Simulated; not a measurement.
**NbSi2N4: what a guessed cell relaxes into**

Aim: relax a trial structure of NbSi2N4 and see where it ends.

Method: DFT PBE, scalar-relativistic, plane waves, PAW.

1 further run of the same task is left out (set aside as unsound or not needed).

**1. Starting point**

Symmetry: P4/mmm, No. 123, tetragonal system. Conventional cell: a = 5.280 Å, b = 5.280 Å, c = 3.120 Å, α = 90.00°, β = 90.00°, γ = 90.00°. Nb (site symmetry 4/mmm) has 4 N at 1.75 Å as nearest neighbours. Around Si (site symmetry mmm) lie 8 N at 2.44 Å. Around N (site symmetry m2m) lie 1 Nb at 1.75 Å.

Structure file:

```cif
data_structure
_symmetry_space_group_name_H-M 'P4/mmm'
_symmetry_Int_Tables_number 123
_cell_length_a 5.2799
_cell_length_b 5.2799
_cell_length_c 3.1196
_cell_angle_alpha 90.000
_cell_angle_beta 90.000
_cell_angle_gamma 90.000
_cell_volume 86.97
loop_
_atom_site_label
_atom_site_type_symbol
_atom_site_symmetry_multiplicity
_atom_site_Wyckoff_symbol
_atom_site_fract_x
_atom_site_fract_y
_atom_site_fract_z
_atom_site_occupancy
Nb1 Nb 1 a 0.00000 0.00000 0.00000 1
Si1 Si 2 e 0.00000 0.50000 0.50000 1
N1 N 4 j 0.23500 0.23500 0.00000 1
```

Recipe of the guess: species swapped into a database cell of K2PtCl4 (P4/mmm, No. 123), with Si on the K sites, Nb on the Pt sites and N on the Cl sites. The dimensions are guesses.

**2. Probe: one point on a coarse mesh**

The input, input.yaml:

```yaml
crystal:
  lattice:
    - [5.27990522, 0.0, 0.0]
    - [0.0, 5.27990522, 0.0]
    - [0.0, 0.0, 3.11960084]
  atoms:
    - { symbol: Nb, position: [0.0, 0.0, 0.0] }
    - { symbol: Si, position: [0.0, 0.5, 0.5] }
    - { symbol: Si, position: [0.5, 0.0, 0.5] }
    - { symbol: "N", position: [0.235, 0.235, 0.0] }
    - { symbol: "N", position: [0.765, 0.235, 0.0] }
    - { symbol: "N", position: [0.765, 0.765, 0.0] }
    - { symbol: "N", position: [0.235, 0.765, 0.0] }
basis:
  ecutwfc: 420
kpoints:
  mp_grid: { grid: [4, 4, 6] }
hamiltonian:
  xc: pbe
scf:
  occupations: { method: gaussian, width: 0.1 }
  lower_state_search: "off"
output:
  forces: true
  stress: true
  eigenvalues: true
```

On the command line:

```bash
$ dft run input.yaml --threads 1 --pin off --max-ram 2048MiB --backend cpu --events-out ev --progress --plain --runs-dir out
```

Output, shortened:

```text
Warning: RAYON_NUM_THREADS=1 ignored (pool sized by the plan → 1); use --threads N
[...]
Pseudopotentials: kind: paw
Pseudopotential: Nb, paw, valence charge 13, recommended cutoff 420 eV (normal), Nb.paw
Pseudopotential: Si, paw, valence charge 4, recommended cutoff 420 eV (normal), Si.paw
Pseudopotential: N, paw, valence charge 5, recommended cutoff 420 eV (normal), N.paw
Functional definition: PBE
[...]
Crystal: 7 atoms, lattice volume = 86.966 Å³
Basis set: ecut = 420 eV, 1731 PW (Γ), exchange–correlation on 72×72×48 points (8 copies of the dense FFT grid, shifted against one another)
Bands: 28, of which v1, the nominal top of the filled ones, is band 21 counted from 1 (20 counted from 0)
Symmetry: 16 space group operations
Space group: P4/mmm (ITA 123), of the structure as read, at distance tolerance 4.4e-5 Å
k-points: 24 of 96
[...]
SCF iter   1: F=—  HF=-7347.263682 eV  |F-HF|=—  |Δ(HF+E_count)|=         —  Δρ=2.03e-2  dr2=6.66e-1  ethr=1.77e-3  ⟨swp⟩=7.1  Hψ=3341  notcnv=0  defer=1
[...]
SCF iter   6: F=-7347.139331 eV  HF=-7347.139331 eV  |F-HF|=1.80e-8  |Δ(HF+E_count)|=   7.37e-7  Δρ=8.89e-6  dr2=6.47e-8  ethr=2.44e-10  ⟨swp⟩=10.5  Hψ=3593  notcnv=0
[...]
SCF converged after 6 iterations
Free energy (F): -7347.139331 eV
[...]
E sigma→0 (E₀):  -7347.131902 eV
Entropy (-TS):   -0.014858 eV (-2.123 meV/atom)
Fermi energy:    9.253099 eV
[...]
--- Forces (eV/Å), atoms counted from 1 ---
  atom   1  Nb     0.00000000     0.00000000     0.00000000
  atom   2  Si    -0.00000000    -0.00000000     0.00000000
  atom   3  Si     0.00000000    -0.00000000     0.00000000
  atom   4  N      6.00351716     6.00351716     0.00000000
  atom   5  N     -6.00351716     6.00351716     0.00000000
  atom   6  N     -6.00351716    -6.00351716     0.00000000
  atom   7  N      6.00351716    -6.00351716     0.00000000
[...]
--- Stress (GPa, compression-positive) ---
       51.170856       0.000000       0.000000
        0.000000      51.170856       0.000000
        0.000000       0.000000     -12.358868
  P = ⅓ Tr σ = 29.9943 GPa (299.943 kbar)
--- Band table (eV; the first three rows and the last of 24) ---
  k-point 0: bands = ["-45.1921", "-22.4435", "-22.4435", "-20.9180", "-6.9512", "-5.2804", "-3.5788", "-3.5788", "-1.0300", "3.3332", "4.9655", "4.9655", "5.6533", "5.8049", "5.9523", "5.9523", "6.4369", "8.0009", "8.4911", "8.5988", "9.3651", "9.3993", "9.3993", "11.6208", "11.6208", [...]
[...]
```

Wall time 2.5 s (1 thread of Intel Xeon Platinum 8488C (Sapphire Rapids), shared host); peak memory 0.42 GiB.

From the probe: pressure 30.0 GPa, largest force 8.49 eV/Å, gap on this mesh none (metal). A guess like this is first relaxed loosely on the coarse mesh.

**3. A loose first relaxation**

input.yaml: that of step 2 with these lines changed.

```diff
@@ -26 +26,6 @@
   eigenvalues: true
+relax:
+  adjacent_minimum: "off"
+  f_tol: 0.04
+  max_steps: 70
+  cell: { stress_tol: 0.4 }
```

On the command line:

```bash
$ dft run input.yaml --threads 1 --pin off --max-ram 2048MiB --backend cpu --events-out ev --progress --plain --runs-dir out
```

Output:

```text
Warning: RAYON_NUM_THREADS=1 ignored (pool sized by the plan → 1); use --threads N
Engine: dft, x86_64-unknown-linux-gnu
[... 5 set-up lines as earlier in the session ...]
  parameter kappa = 0.804
  parameter beta = 0.06672455060314922
  exchange = pbe_x(kappa = kappa, mu = beta*pi^2/3)
  correlation = pbe_c(beta = beta)
Crystal: 7 atoms, lattice volume = 86.966 Å³
Basis set: ecut = 420 eV, 1731 PW (Γ), exchange–correlation on 72×72×48 points (8 copies of the dense FFT grid, shifted against one another)
Bands: 28, of which v1, the nominal top of the filled ones, is band 21 counted from 1 (20 counted from 0)
[... 2 set-up lines as earlier in the session ...]
k-points: 24 of 96
Non-local potential: Nb, projectors of the file, l = 0: 3, l = 1: 2, l = 2: 2, l = 3: 1
Non-local potential: Si, projectors of the file, l = 0: 2, l = 1: 2, l = 2: 2
Non-local potential: N, projectors of the file, l = 0: 2, l = 1: 2, l = 2: 1
PAW form: soft (Blöchl's): semilocal exchange-correlation on the pseudo side does not see the compensation charge
PAW one-centre angular grid: Nb, 590 points (default); XC on 64 Gauss nodes
PAW one-centre angular grid: Si, 110 points (default); XC on 64 Gauss nodes
PAW one-centre angular grid: N, 110 points (default); XC on 64 Gauss nodes
Initial density: superposition of atomic densities (neutral atoms: chi_scale 0, normalization atom), corrected by the library's trained network
Initial wavefunctions: pseudopotential atomic-orbital guess
Functional: x = pbe(κ = 0.804, μ = 0.2195149727645171), c = pbe(β = 0.06672455060314922)
SCF iter   1: F=—  HF=-7347.263683 eV  |F-HF|=—  |Δ(HF+E_count)|=         —  Δρ=2.03e-2  dr2=6.66e-1  ethr=1.77e-3  ⟨swp⟩=7.1  Hψ=3341  notcnv=0  defer=1
preconditioner: auto → LDOS  [metal: Δε(μ)=0.089 eV  Ē_g=8.984 eV  σ=0.100 eV  W_gap=0.47  n_scr=22 (ndim 8)  ℏωp=22.9 eV  f_vac=0.041  D(μ)=2.90/eV (n_scr^D=22)  β→1.0]
SCF iter   2: F=—  HF=-7347.159772 eV  |F-HF|=—  |Δ(HF+E_count)|=   1.04e-1  Δρ=9.92e-3  dr2=1.36e-1  ethr=1.62e-3  ⟨swp⟩=2.2  Hψ=1216  notcnv=0  defer=43
SCF iter   3: F=—  HF=-7347.139343 eV  |F-HF|=—  |Δ(HF+E_count)|=   2.04e-2  Δρ=1.77e-3  dr2=2.84e-3  ethr=3.31e-4  ⟨swp⟩=2.0  Hψ=1032  notcnv=0  defer=43
SCF iter   4: F=—  HF=-7347.139171 eV  |F-HF|=—  |Δ(HF+E_count)|=   1.72e-4  Δρ=3.12e-4  dr2=6.36e-5  ethr=6.94e-6  ⟨swp⟩=2.2  Hψ=1015  notcnv=0  defer=43
SCF iter   5: F=—  HF=-7347.139330 eV  |F-HF|=—  |Δ(HF+E_count)|=   1.59e-4  Δρ=5.41e-5  dr2=1.13e-6  ethr=1.55e-7  ⟨swp⟩=2.2  Hψ=1066  notcnv=0  defer=43
SCF iter   6: F=-7347.139331 eV  HF=-7347.139331 eV  |F-HF|=1.80e-8  |Δ(HF+E_count)|=   7.36e-7  Δρ=8.89e-6  dr2=6.47e-8  ethr=2.44e-10  ⟨swp⟩=10.5  Hψ=3593  notcnv=0
SCF 1 converged in 6 iterations: F = -7347.139331 eV  dr2 = 6.47e-8
relax step   1: F+E_penalty+E_count = -7347.13933053 eV  Δ(F+E_penalty+E_count) = +0.000e0 eV  max|allowed force component| = 6.004e0 eV/Å  Δτ_max = 0.0000 Å  P = +29.994 GPa  Ω = 86.966 Å³  (6 SCF iters, dr2 threshold 1.00e-7 eV, accepted)
Crystal: 7 atoms, lattice volume = 85.209 Å³
Basis set: ecut = 420 eV, 1657 PW (Γ), exchange–correlation on 72×72×48 points (8 copies of the dense FFT grid, shifted against one another)
Initial density: handed on by an earlier stage of this run
Initial wavefunctions: those handed on with the density
iter 1 solved again at ethr=7.35e-4 eV; its pass at ethr=3.10e-3 eV (dr2=3.01e-1 eV) is discarded
SCF iter   1: F=—  HF=-7350.572671 eV  |F-HF|=—  |Δ(HF+E_count)|=         —  Δρ=2.04e-2  dr2=3.01e-1  ethr=7.35e-4  ⟨swp⟩=1.0  Hψ=4268  notcnv=0
preconditioner: auto → LDOS  [metal: Δε(μ)=0.006 eV  Ē_g=8.745 eV  σ=0.100 eV  W_gap=0.04  n_scr=14 (ndim 8)  ℏωp=23.1 eV  f_vac=0.022  D(μ)=4.41/eV (n_scr^D=38)  β→1.0]
SCF iter   2: F=—  HF=-7350.517112 eV  |F-HF|=—  |Δ(HF+E_count)|=   5.56e-2  Δρ=7.71e-3  dr2=2.57e-2  ethr=7.33e-4  ⟨swp⟩=2.3  Hψ=1170  notcnv=0  defer=2
SCF iter   3: F=—  HF=-7350.513861 eV  |F-HF|=—  |Δ(HF+E_count)|=   3.25e-3  Δρ=2.11e-3  dr2=2.15e-3  ethr=6.27e-5  ⟨swp⟩=2.0  Hψ=1125  notcnv=0  defer=3
SCF iter   4: F=—  HF=-7350.513454 eV  |F-HF|=—  |Δ(HF+E_count)|=   4.07e-4  Δρ=3.64e-4  dr2=1.21e-4  ethr=5.25e-6  ⟨swp⟩=2.1  Hψ=1065  notcnv=0  defer=3
SCF iter   5: F=—  HF=-7350.513262 eV  |F-HF|=—  |Δ(HF+E_count)|=   1.92e-4  Δρ=5.69e-5  dr2=1.93e-6  ethr=2.96e-7  ⟨swp⟩=2.0  Hψ=895  notcnv=0  defer=3
SCF iter   6: F=-7350.513263 eV  HF=-7350.513263 eV  |F-HF|=2.45e-8  |Δ(HF+E_count)|=   5.22e-7  Δρ=1.01e-5  dr2=6.01e-8  ethr=1.71e-9  ⟨swp⟩=9.0  Hψ=3414  notcnv=0
the search or the solves at the SCF's close seem to have found levels that the self-consistency loop had missed (the run counts 2). By its estimate they hold under 1e-12 electrons; where the run keeps them, the occupations were computed again with them
SCF 2 converged in 6 iterations: F = -7350.513263 eV  dr2 = 6.01e-8
relax step   2: F+E_penalty+E_count = -7350.51326256 eV  Δ(F+E_penalty+E_count) = -3.374e0 eV  max|allowed force component| = 1.812e0 eV/Å  Δτ_max = 0.1213 Å  P = +4.559 GPa  Ω = 85.209 Å³  energy of the carried Pulay correction = +4.663e-3 eV  (6 SCF iters, dr2 threshold 7.00e-7 eV, accepted)
Crystal: 7 atoms, lattice volume = 77.408 Å³
Basis set: ecut = 420 eV, 1497 PW (Γ), exchange–correlation on 72×72×48 points (8 copies of the dense FFT grid, shifted against one another)
iter 1 solved again at ethr=1.82e-4 eV; its pass at ethr=3.10e-3 eV (dr2=7.44e-2 eV) is discarded
SCF iter   1: F=—  HF=-7351.141728 eV  |F-HF|=—  |Δ(HF+E_count)|=         —  Δρ=1.45e-2  dr2=7.57e-2  ethr=1.82e-4  ⟨swp⟩=1.6  Hψ=3825  notcnv=0
preconditioner: auto → Kerker (q_TF=auto, 2.454 Å⁻¹)  [metal: Δε(μ)=0.028 eV  Ē_g=8.951 eV  σ=0.100 eV  W_gap=0.16  n_scr=14 (ndim 8)  ℏωp=24.2 eV  f_vac=0.005  D(μ)=5.03/eV (n_scr^D=46)]
SCF iter   2: F=—  HF=-7351.137799 eV  |F-HF|=—  |Δ(HF+E_count)|=   3.93e-3  Δρ=8.26e-3  dr2=2.98e-2  ethr=1.82e-4  ⟨swp⟩=1.0  Hψ=672  notcnv=0
SCF iter   3: F=—  HF=-7351.134230 eV  |F-HF|=—  |Δ(HF+E_count)|=   3.57e-3  Δρ=1.21e-3  dr2=2.22e-3  ethr=7.28e-5  ⟨swp⟩=2.1  Hψ=1144  notcnv=0
SCF iter   4: F=—  HF=-7351.134255 eV  |F-HF|=—  |Δ(HF+E_count)|=   2.56e-5  Δρ=4.97e-4  dr2=5.37e-4  ethr=5.40e-6  ⟨swp⟩=2.5  Hψ=1061  notcnv=0
SCF iter   5: F=—  HF=-7351.134339 eV  |F-HF|=—  |Δ(HF+E_count)|=   8.36e-5  Δρ=1.40e-4  dr2=3.60e-5  ethr=1.31e-6  ⟨swp⟩=2.0  Hψ=955  notcnv=0
SCF iter   6: F=—  HF=-7351.134373 eV  |F-HF|=—  |Δ(HF+E_count)|=   3.38e-5  Δρ=3.70e-5  dr2=1.33e-6  ethr=8.79e-8  ⟨swp⟩=2.0  Hψ=1058  notcnv=0
SCF iter   7: F=-7351.134375 eV  HF=-7351.134375 eV  |F-HF|=7.01e-8  |Δ(HF+E_count)|=   2.08e-6  Δρ=7.45e-6  dr2=4.50e-8  ethr=1.71e-9  ⟨swp⟩=6.8  Hψ=3115  notcnv=0
SCF 3 converged in 7 iterations: F = -7351.134375 eV  dr2 = 4.50e-8
relax step   3: F+E_penalty+E_count = -7351.13437495 eV  Δ(F+E_penalty+E_count) = -6.211e-1 eV  max|allowed force component| = 4.484e-1 eV/Å  Δτ_max = 0.1321 Å  P = +4.035 GPa  Ω = 77.408 Å³  energy of the carried Pulay correction = +2.657e-2 eV  (7 SCF iters, dr2 threshold 7.00e-7 eV, accepted)
[... 11 lines left out ...]
relax step   4: F+E_penalty+E_count = -7351.16524752 eV  Δ(F+E_penalty+E_count) = -3.087e-2 eV  max|allowed force component| = 1.291e-1 eV/Å  Δτ_max = 0.0029 Å  P = +1.163 GPa  Ω = 77.590 Å³  energy of the carried Pulay correction = +2.604e-2 eV  (6 SCF iters, dr2 threshold 7.00e-7 eV, accepted)
[... 11 lines left out ...]
relax step   5: F+E_penalty+E_count = -7351.17719176 eV  Δ(F+E_penalty+E_count) = -1.194e-2 eV  max|allowed force component| = 1.822e-2 eV/Å  Δτ_max = 0.0141 Å  P = -0.220 GPa  Ω = 78.037 Å³  energy of the carried Pulay correction = +2.473e-2 eV  (6 SCF iters, dr2 threshold 7.00e-7 eV, accepted)
[... 10 lines left out ...]
relax step   6: F+E_penalty+E_count = -7351.16436537 eV  Δ(F+E_penalty+E_count) = +1.283e-2 eV  max|allowed force component| = 1.809e-2 eV/Å  Δτ_max = 0.0000 Å  P = -0.532 GPa  Ω = 78.037 Å³  stress off target by 7.76e-1 GPa  SCF on the basis re-selected at this cell (its energy is not comparable with the rows above)  (5 SCF iters)
[... 12 lines left out ...]
relax step   7: F+E_penalty+E_count = -7351.16638376 eV  Δ(F+E_penalty+E_count) = -2.018e-3 eV  max|allowed force component| = 1.464e-2 eV/Å  Δτ_max = 0.0030 Å  P = -0.296 GPa  Ω = 77.722 Å³  energy of the carried Pulay correction = +8.787e-4 eV  (6 SCF iters, dr2 threshold 7.00e-7 eV, accepted)
[... 11 lines left out ...]
relax step   8: F+E_penalty+E_count = -7351.16840194 eV  Δ(F+E_penalty+E_count) = -2.018e-3 eV  max|allowed force component| = 2.618e-3 eV/Å  Δτ_max = 0.0060 Å  P = +0.028 GPa  Ω = 77.226 Å³  energy of the carried Pulay correction = +2.253e-3 eV  (6 SCF iters, dr2 threshold 4.15e-7 eV, accepted)
iter 1 solved again at ethr=6.49e-8 eV; its pass at ethr=3.10e-3 eV (dr2=2.66e-5 eV) is discarded
SCF iter   1: F=—  HF=-7351.166035 eV  |F-HF|=—  |Δ(HF+E_count)|=         —  Δρ=5.93e-5  dr2=5.58e-7  ethr=6.49e-8  ⟨swp⟩=4.0  Hψ=5199  notcnv=0
preconditioner: auto → Kerker (q_TF=auto, 2.455 Å⁻¹)  [metal: Δε(μ)=0.016 eV  Ē_g=8.896 eV  σ=0.100 eV  W_gap=0.09  n_scr=14 (ndim 8)  ℏωp=24.3 eV  f_vac=0.009  D(μ)=5.82/eV (n_scr^D=70)]
SCF iter   2: F=—  HF=-7351.166021 eV  |F-HF|=—  |Δ(HF+E_count)|=   1.33e-5  Δρ=3.09e-5  dr2=1.19e-7  ethr=1.36e-9  ⟨swp⟩=2.0  Hψ=1075  notcnv=0
SCF iter   3: F=—  HF=-7351.166022 eV  |F-HF|=—  |Δ(HF+E_count)|=   3.51e-7  Δρ=3.73e-6  dr2=7.64e-9  ethr=2.91e-10  ⟨swp⟩=2.0  Hψ=1071  notcnv=0
iter 4 did not close the SCF: its close was put off for the readings that it lacked (scf_convergence_deferred on its scf_iter line)
SCF iter   4: F=-7351.166022 eV  HF=-7351.166022 eV  |F-HF|=1.33e-9  |Δ(HF+E_count)|=   8.47e-9  Δρ=1.12e-6  dr2=2.45e-9  ethr=1.86e-11  ⟨swp⟩=2.1  Hψ=997  notcnv=0
iter 5 did not close the SCF: its close was put off for the readings that it lacked (scf_convergence_deferred on its scf_iter line)
SCF iter   5: F=-7351.166022 eV  HF=-7351.166022 eV  |F-HF|=3.29e-10  |Δ(HF+E_count)|=   1.83e-9  Δρ=5.62e-7  dr2=5.62e-10  ethr=5.97e-12  ⟨swp⟩=2.0  Hψ=936  notcnv=0
SCF iter   6: F=-7351.166022 eV  HF=-7351.166022 eV  |F-HF|=9.09e-13  |Δ(HF+E_count)|=  5.26e-10  Δρ=1.33e-7  dr2=1.64e-11  ethr=1.37e-12  ⟨swp⟩=2.3  Hψ=2332  notcnv=0
SCF 9 converged in 6 iterations: F = -7351.166022 eV  dr2 = 1.64e-11
relax step   9: F+E_penalty+E_count = -7351.16602176 eV  Δ(F+E_penalty+E_count) = +2.380e-3 eV  max|allowed force component| = 2.551e-3 eV/Å  Δτ_max = 0.0000 Å  P = -0.004 GPa  Ω = 77.226 Å³  stress off target by 7.10e-3 GPa  SCF on the basis re-selected at this cell (its energy is not comparable with the rows above)  (6 SCF iters)
basis re-selected at this cell: Δ(F+E_penalty+E_count) = +2.380e-3 eV, ΔP = -0.032 GPa vs the last step (what re-selecting the basis moved, of the pressure what is left beyond the Pulay correction that the steps carried, after the strain that the cell walked since its last selection, with what the two solves' SCF thresholds leave and, on support functions, any second-order correction that the steps lacked; it is no measure of the basis error at this ecutwfc). This SCF's stress stands 7.10e-3 GPa from its target on what of the cell is left free (relax.cell.stress_tol is 4.00e-1 GPa) and its largest allowed force component is 2.55e-3 eV/Å (relax.f_tol is 4.00e-2 eV/Å): within both
SCF converged after 6 iterations
Free energy (F): -7351.166022 eV
Harris-Foulkes:  -7351.166022 eV  (|F-HF|=9.09e-13)
Internal energy: -7351.136920 eV  (E = F + TS)
E sigma→0 (E₀):  -7351.151471 eV
Entropy (-TS):   -0.029102 eV (-4.157 meV/atom)
Fermi energy:    11.180128 eV
--- Per-component energies (eV) ---
  E_band       = -52.834969
  E_kinetic    = 983.922169
  E_local      = -1857.859431  (includes V_loc(G=0)·N_el)
  E_nonlocal   = 352.099495
  E_hartree    = 630.148571
  E_xc         = -523.767321
  E_vxc        = -608.783519  (∫ρ·V_xc dr)
  E_paw        = -4601.702060  (= ΣΔE_a)
  E_vpaw       = -182.511112  (= ΣTr[D̂ρ^β])
  E_aug_tail   = 0.000352  (compensation charges beyond the density's cutoff)
  E_ewald      = -2333.978695
  E_smearing   = -0.029102  (= −TS)
  E_closure    = 0.000000  (closes the sum)
  Σ components = -7351.166022   (vs F -7351.166022, Δ=0.00e0)
--- Forces (eV/Å), atoms counted from 1 ---
  atom   1  Nb    -0.00000000    -0.00000000     0.00000000
  atom   2  Si     0.00000000    -0.00000000     0.00000000
  atom   3  Si    -0.00000000     0.00000000     0.00000000
  atom   4  N     -0.00255054    -0.00255054     0.00000000
  atom   5  N      0.00255054    -0.00255054     0.00000000
  atom   6  N      0.00255054     0.00255054     0.00000000
  atom   7  N     -0.00255054     0.00255054     0.00000000
  max |Σ_I F_I| component: 1.73e-17 eV/Å
--- Stress (GPa, compression-positive) ---
       -0.007098       0.000000       0.000000
        0.000000      -0.007098       0.000000
        0.000000       0.000000       0.001803
  P = ⅓ Tr σ = -0.0041 GPa (-0.041 kbar)
--- Band table (eV; the first three rows and the last of 24) ---
  k-point 0: bands = ["-44.0401", "-20.4473", "-20.4473", "-19.6897", "-5.8187", "-2.8335", "-2.8335", "-2.5271", "0.0536", "5.4991", "5.8664", "5.8664", "6.7118", "8.9398", "9.1317", "9.2458", "9.3471", "9.3471", "11.1717", "11.1717", "11.2102", "11.2411", "12.3041", "13.8997", "13.8997", "14.3323", "14.6998", "14.6998"]
  k-point 1: bands = ["-44.0142", "-20.4177", "-20.4177", "-19.9280", "-5.5056", "-2.6141", "-2.6141", "-2.3562", "0.4859", "5.3222", "5.8994", "6.1048", "6.1048", "7.7505", "7.7505", "9.1879", "9.4886", "10.1770", "10.3229", "11.2669", "11.2669", "11.3477", "11.3906", "12.8595", "13.5078", "13.5078", "15.5542", "15.5542"]
  k-point 2: bands = ["-43.9619", "-20.3834", "-20.3579", "-20.3579", "-4.7381", "-2.0886", "-2.0886", "-1.9770", "1.6918", "3.1640", "5.3615", "5.3615", "6.3084", "7.0402", "7.0402", "8.0874", "8.6653", "9.4170", "11.0090", "11.4776", "11.4776", "11.6273", "11.6273", "11.6405", "12.6903", "13.1420", "15.6257", "16.5616"]
  k-point 23: bands = ["-43.9355", "-20.6006", "-20.3308", "-20.3308", "-3.3139", "-2.3212", "-2.2670", "-2.2670", "2.7415", "2.7415", "5.1602", "5.4560", "6.2595", "6.6448", "6.6448", "6.9207", "7.6508", "10.0424", "10.3738", "10.3738", "11.0686", "11.0686", "12.1213", "12.1213", "12.9888", "14.2439", "15.5459", "15.8455"]
--- Relaxed structure (7 steps of the walk, 7 accepted, 2 SCFs on fresh bases) ---
  F+E_penalty+E_count = -7351.16602176 eV   max|allowed force component| = 2.551e-3 eV/Å   (the final SCF, on the basis selected at the relaxed cell)
  cell:  # Å, volume = 77.2257 Å³
    - [5.191088968228748, -2.8689712616157556e-33, 0.0]
    - [-2.8689712616157556e-33, 5.191088968228748, 0.0]
    - [0.0, 0.0, 2.8657925751657154]
  atoms:
    - { symbol: Nb, position: [1.912642061892783e-18, -1.5606220505014735e-18, 0.0] }
    - { symbol: Si, position: [1.9126420618927875e-18, 0.5, 0.49999999999999994] }
    - { symbol: Si, position: [0.5, -1.5606220505014743e-18, 0.49999999999999994] }
    - { symbol: N, position: [0.2724226929624668, 0.2724226929624668, 0.0] }
    - { symbol: N, position: [0.7275773070375332, 0.2724226929624668, 0.0] }
    - { symbol: N, position: [0.7275773070375332, 0.7275773070375332, 0.0] }
    - { symbol: N, position: [0.2724226929624668, 0.7275773070375332, 0.0] }
```

Run time: 28 s. Hardware: 1 thread of Intel Xeon Platinum 8488C (Sapphire Rapids), shared host; peak memory 0.44 GiB.

Step by step:

```csv
step,E - E(step 1) (eV/cell),largest force component (eV/Å),pressure (GPa),volume (Å³)
1,0.0000,6.0035,29.99,86.97
2,-3.3739,1.8122,4.56,85.21
3,-3.9950,0.4484,4.04,77.41
4,-4.0259,0.1291,1.16,77.59
5,-4.0379,0.0182,-0.22,78.04
6,-4.0250,0.0181,-0.53,78.04
7,-4.0271,0.0146,-0.30,77.72
8,-4.0291,0.0026,0.03,77.23
9,-4.0267,0.0026,0.00,77.23
```

Step 1 is the start. Steps 6, 9 each repeat the geometry before them on a plane-wave basis chosen anew, so the energy can jump there without any move.

|  | before | after | change |
| --- | --- | --- | --- |
| a (Å) | 5.280 | 5.191 | -1.7 % |
| b (Å) | 5.280 | 5.191 | -1.7 % |
| c (Å) | 3.120 | 2.866 | -8.1 % |
| volume (Å³/atom) | 12.42 | 11.03 | -11.2 % |
| shortest distance (Å) | 1.755 | 2.000 | +14.0 % |
| space group (0.01 Å) | P4/mmm | P4/mmm | same |

The run keeps the 16 symmetry operations of the start, so it could not have lowered the symmetry.

[end of part 1 of 2]
